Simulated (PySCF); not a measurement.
# C2H5NSSi (SMILES C1=N[SiH2]SC1) at 6 levels

Wanted: a comparison of 6 runs (HF/STO-3G, BLYP/cc-pVDZ, BP86/cc-pVDZ, PBE0/def2-SVP, SVWN5/pcseg-1, wB97X/def2-SVPD) of C2H5NSSi. 

The calculation is run with PySCF 2.14.0.

## Step 1: The molecule

C2H5NSSi: 10 atoms, total charge 0, spin state singlet. SMILES: `C1=N[SiH2]SC1`. The coordinates come from a GFN2-xTB relaxation. This is one conformer, not always the lowest.

Bond lengths: C1–N2 1.254 Å, N2–Si3 1.735 Å, Si3–S4 2.163 Å, C1–C5 1.493 Å, S4–C5 1.822 Å, C1–H6 1.087 Å, Si3–H7 1.451 Å, Si3–H8 1.451 Å, C5–H9 1.091 Å, C5–H10 1.092 Å. Some angles: C1–N2–Si3 117.0°, N2–C1–C5 123.9°, N2–Si3–S4 96.0°, Si3–S4–C5 92.5°, C1–C5–S4 110.6°, N2–C1–H6 119.8°, C5–C1–H6 116.3°, N2–Si3–H7 110.4°, N2–Si3–H8 110.6°, S4–Si3–H7 110.7°.

## Step 2: Energy and gradient at HF/STO-3G (run 1)

File calc.py:

```python
import pyscf.grad
from pyscf import gto, scf

mol = gto.Mole()
mol.atom = '''
C     -0.526700     0.713540     0.748700
N     -0.387070    -0.460770     1.167190
Si     0.393870    -1.587740     0.103820
S      0.720930    -0.184940    -1.509970
C     -0.065680     1.179020    -0.592410
H     -1.008860     1.457460     1.378070
H      1.657260    -2.025150     0.668200
H     -0.529210    -2.631910    -0.301160
H      0.656010     1.990940    -0.486390
H     -0.910560     1.549540    -1.176050
'''
mol.verbose = 4
mol.charge = 0
mol.max_memory = 1860
mol.basis = 'sto-3g'
mol.spin = 0
mol.build()

myscf = scf.RHF(mol)
myscf.conv_tol = 1e-10
myscf.kernel()
if not myscf.converged:
    myscf = myscf.newton().run(myscf.mo_coeff, myscf.mo_occ)

e_tot = myscf.e_tot
print('Final energy', e_tot)
grad = myscf.Gradients().kernel()
dip = myscf.dip_moment()
pop, q = myscf.mulliken_pop()
```

On the command line:

```sh
OMP_NUM_THREADS=1 python calc.py
```

Standard output:

```text
PySCF version 2.14.0

[... 66 lines left out ...]
converged SCF energy = -810.264719455333
Final energy -810.2647194553333
[... 11 lines left out ...]
Dipole moment(X, Y, Z, Debye):  0.17911, -0.31354, -0.22786
[... 49 lines left out ...]
charge of    9H =      0.06873
```

It took 4.5 s on 1 thread of Intel Xeon at 2.50GHz (Skylake/Cascade Lake), shared host; peak memory 0.12 GiB.

## Step 3: Energy and gradient at BLYP/cc-pVDZ (run 2)

File calc.py:

```python
import pyscf.grad
from pyscf import gto, dft

molecule = gto.Mole()
molecule.atom = [
    ('C', (-0.526700, 0.713540, 0.748700)),
    ('N', (-0.387070, -0.460770, 1.167190)),
    ('Si', (0.393870, -1.587740, 0.103820)),
    ('S', (0.720930, -0.184940, -1.509970)),
    ('C', (-0.065680, 1.179020, -0.592410)),
    ('H', (-1.008860, 1.457460, 1.378070)),
    ('H', (1.657260, -2.025150, 0.668200)),
    ('H', (-0.529210, -2.631910, -0.301160)),
    ('H', (0.656010, 1.990940, -0.486390)),
    ('H', (-0.910560, 1.549540, -1.176050)),
]
molecule.spin = 0
molecule.basis = 'cc-pvdz'
molecule.max_memory = 1860
molecule.verbose = 4
molecule.charge = 0
molecule.build()

mf = dft.RKS(molecule, xc='blyp')
mf.grids.level = 5
mf.conv_tol = 1e-10
mf.kernel()
if not mf.converged:
    mf = mf.newton().run(mf.mo_coeff, mf.mo_occ)

e_final = mf.e_tot
print('E = %.10f Eh' % e_final)
grad = mf.Gradients().kernel()
mf.analyze()
```

On the command line:

```sh
OMP_NUM_THREADS=1 python calc.py
```

Standard output:

```text
PySCF version 2.14.0

[... 114 lines left out ...]
MO #8   energy= -5.67878122784543  occ= 2
[... 18 lines left out ...]
MO #27  energy= -0.194287722112445 occ= 2
[... 18 lines left out ...]
MO #46  energy= 0.404406502209147  occ= 0
[... 18 lines left out ...]
MO #65  energy= 0.823109629573048  occ= 0
[... 18 lines left out ...]
MO #84  energy= 1.57281533002638   occ= 0
[... 18 lines left out ...]
MO #103 energy= 2.72892319077011   occ= 0
[... 116 lines left out ...]
Dipole moment(X, Y, Z, Debye): -0.44213,  1.09778,  0.29458
```

Run time: 100 s. Hardware: 1 thread of Intel Xeon at 2.50GHz (Skylake/Cascade Lake), shared host; peak memory 1 GiB.

Runs 3 to 5 aren't shown in full; the table further down has their settings and results.

## Step 4: Energy and gradient at wB97X/def2-SVPD (run 6)

File geometry.xyz:

```xyz
10

C     -0.526700     0.713540     0.748700
N     -0.387070    -0.460770     1.167190
Si     0.393870    -1.587740     0.103820
S      0.720930    -0.184940    -1.509970
C     -0.065680     1.179020    -0.592410
H     -1.008860     1.457460     1.378070
H      1.657260    -2.025150     0.668200
H     -0.529210    -2.631910    -0.301160
H      0.656010     1.990940    -0.486390
H     -0.910560     1.549540    -1.176050
```

File calc.py:

```python
# C1=N[SiH2]SC1
from pyscf import gto, dft

molecule = gto.M(
    atom='geometry.xyz',
    max_memory=1860,
    verbose=4,
    basis='def2-svpd',
    charge=0,
)

mf = dft.RKS(molecule, xc='wb97x')
mf.conv_tol = 1e-10
mf.grids.level = 5
mf.kernel()
if not mf.converged:
    mf = mf.newton().run(mf.mo_coeff, mf.mo_occ)

e_tot = mf.e_tot
print('E(%s) = %.9f' % ('WB97X', e_tot))
grad = mf.nuc_grad_method().kernel()
mf.analyze()
```

On the command line:

```sh
OMP_NUM_THREADS=1 python calc.py
```

Standard output:

```text
PySCF version 2.14.0

[... 119 lines left out ...]
MO #16  energy= -0.814436966204583 occ= 2
[... 26 lines left out ...]
MO #43  energy= 0.241584632391909  occ= 0
[... 26 lines left out ...]
MO #70  energy= 0.503806462870184  occ= 0
[... 26 lines left out ...]
MO #97  energy= 0.976745811730236  occ= 0
[... 26 lines left out ...]
MO #124 energy= 1.81868043463418   occ= 0
[... 26 lines left out ...]
MO #151 energy= 3.4359389735815    occ= 0
[... 164 lines left out ...]
Dipole moment(X, Y, Z, Debye): -0.44396,  1.25340,  0.20028
```

Wall time 4.9 min (1 thread of Intel Xeon at 2.50GHz (Skylake/Cascade Lake), shared host); peak memory 1.8 GiB.

## Step 5: All runs side by side

```tsv
run	level	integration grid	energy (Eh)	dipole moment (D)	HOMO energy (eV)	LUMO energy (eV)	wall time
1	HF/STO-3G	–	-810.264719	0.43	-6.69	8.16	4.5 s
2	BLYP/cc-pVDZ	5	-821.603045	1.22	-5.29	-1.45	100 s
3	BP86/cc-pVDZ	5	-821.741516	1.31	-5.60	-1.75	1.9 min
4	PBE0/def2-SVP	5	-820.942362	1.31	-6.79	-0.65	1.7 min
5	SVWN5/pcseg-1	5	-817.938786	1.29	-5.78	-2.12	78 s
6	wB97X/def2-SVPD	5	-821.333536	1.34	-9.27	1.43	4.9 min
```

## Step 6: Summary of results

```
                       quantity          value
            run 6: total energy  -821.33354 Eh
           run 6: dipole moment         1.34 D
             run 6: HOMO energy       -9.27 eV
             run 6: LUMO energy        1.43 eV
           run 6: HOMO–LUMO gap       10.70 eV
run 6: largest force on an atom     1.079 eV/Å
```

**Reading.** The dipole moment (its size) runs from 0.43 D (HF/STO-3G) to 1.34 D (wB97X/def2-SVPD). The two ends differ in method and basis. The two dipoles point in opposite directions. The HOMO–LUMO gap runs from 3.66 eV (SVWN5/pcseg-1) to 14.85 eV (HF/STO-3G). Totals of different functionals can't be ranked against each other. In run 1 the basis is minimal, so the values are rough. All runs together took 12 min, the longest 4.9 min.
